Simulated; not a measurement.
Debugging a polarisability from point charges of H₄S₂SeSi, SMILES SS[SiH2][SeH] (the DFT code, driven from Python).

`h4s2sesi.py`
```python
"""Response of H4S2SeSi to a pair of distant point charges."""

from dataclasses import dataclass
import logging
import sys

import dft as az
import numpy as np

logging.basicConfig(stream=sys.stdout, format="%(levelname)s:%(name)s:%(message)s")
logger = logging.getLogger("dft_job")
logger.setLevel(logging.INFO)


@dataclass(frozen=True)
class RunConfig:
    basis_set: str = "def2-SVPD"
    xc: str = "B3LYP"
    vdw: str = "d4"


opts = RunConfig()

h4s2sesi = (
    az.Crystal.molecule()
    .atom("S", [-0.9451, 0.3943, -1.885])
    .atom("S", [-0.5029, 1.745, -0.2934])
    .atom("Si", [0.8572, 0.3474, 0.5436])
    .atom("Se", [-0.1653, -1.372, 1.5256])
    .atom("H", [-2.0591, -0.1343, -1.1932])
    .atom("H", [1.7891, -0.1531, -0.4876])
    .atom("H", [1.7152, 1.0316, 1.5896])
    .atom("H", [-0.597, -1.9159, 0.1446])
)

calculation = h4s2sesi.calculation()
calculation = calculation.basis(gaussian=opts.basis_set)
calculation = calculation.functional(opts.xc, dispersion=opts.vdw)
calculation = calculation.hubbard("S", "p", u_eff=4.0)
calculation = calculation.forces()
# charges +q and -q at -R and +R make a nearly even field 2 k q / R^2 at the centre
centre = np.mean([site.position_ang for site in h4s2sesi.cartesian_sites], axis=0)
field = 2 * 14.399645 * 4.0 / 25.0 ** 2


def dipole(axis, sign):
    arm = 25.0 * np.eye(3)[axis]
    pair = [{"charge": sign * 4.0, "position_ang": (centre - arm).tolist()}, {"charge": -sign * 4.0, "position_ang": (centre + arm).tolist()}]
    deck = calculation.input().set(az.key.basis.gaussian.point_charges, pair)
    return np.array(az.Session.from_dict(deck).plan().execute().report["charge_distribution"]["dipole_moment_e_ang"])


logger.info(f"field {field:.4f} V/A")
alpha = np.array([(dipole(axis, 1) - dipole(axis, -1)) / (2 * field) * 14.399645 for axis in range(3)])
logger.info("polarisability tensor (A^3)")
print(np.array2string(alpha, precision=3, suppress_small=True))
logger.info(f"mean {np.trace(alpha) / 3:.3f} A^3 = {np.trace(alpha) / 3 / 0.14818471:.2f} bohr^3")
```

Output of `python h4s2sesi.py`:
```text
INFO:dft_job:field 0.1843 V/A
Traceback (most recent call last):
  File "h4s2sesi.py", line 54, in <module>
    alpha = np.array([(dipole(axis, 1) - dipole(axis, -1)) / (2 * field) * 14.399645 for axis in range(3)])
                       ~~~~~~^^^^^^^^^
  File "h4s2sesi.py", line 50, in dipole
    return np.array(az.Session.from_dict(deck).plan().execute().report["charge_distribution"]["dipole_moment_e_ang"])
                    ~~~~~~~~~~~~~~~~~~~~^^^^^^
dft.RefusalError: invalid value for `basis.gaussian`: such a run doesn't read hamiltonian.hubbard; remove what it names
```

Find the fault and give the corrected script.

The fault: a Hubbard U isn't read in a Gaussian basis. The correction:

```diff
--- before
+++ after
@@ -38,3 +38,2 @@
 calculation = calculation.functional(opts.xc, dispersion=opts.vdw)
-calculation = calculation.hubbard("S", "p", u_eff=4.0)
 calculation = calculation.forces()
```

With that change:

```console
$ python h4s2sesi.py
INFO:dft_job:field 0.1843 V/A
INFO:dft_job:polarisability tensor (A^3)
[[13.519  0.463  1.639]
 [ 0.452 15.281 -1.158]
 [ 1.656 -1.16  15.543]]
INFO:dft_job:mean 14.781 A^3 = 99.75 bohr^3
```

What to keep in mind:
- The geometry is a force-field or estimated start, not a minimum of this method, and the basis set is short of its limit. The field of two point charges is only nearly even.
- b3lyp holds the VWN-RPA fit, as in Gaussian; the form of ORCA and Turbomole is b3lyp5.
- Finished in 67 s on 1 thread of Arm Neoverse V1, on a shared host, peak memory 0.48 GiB.
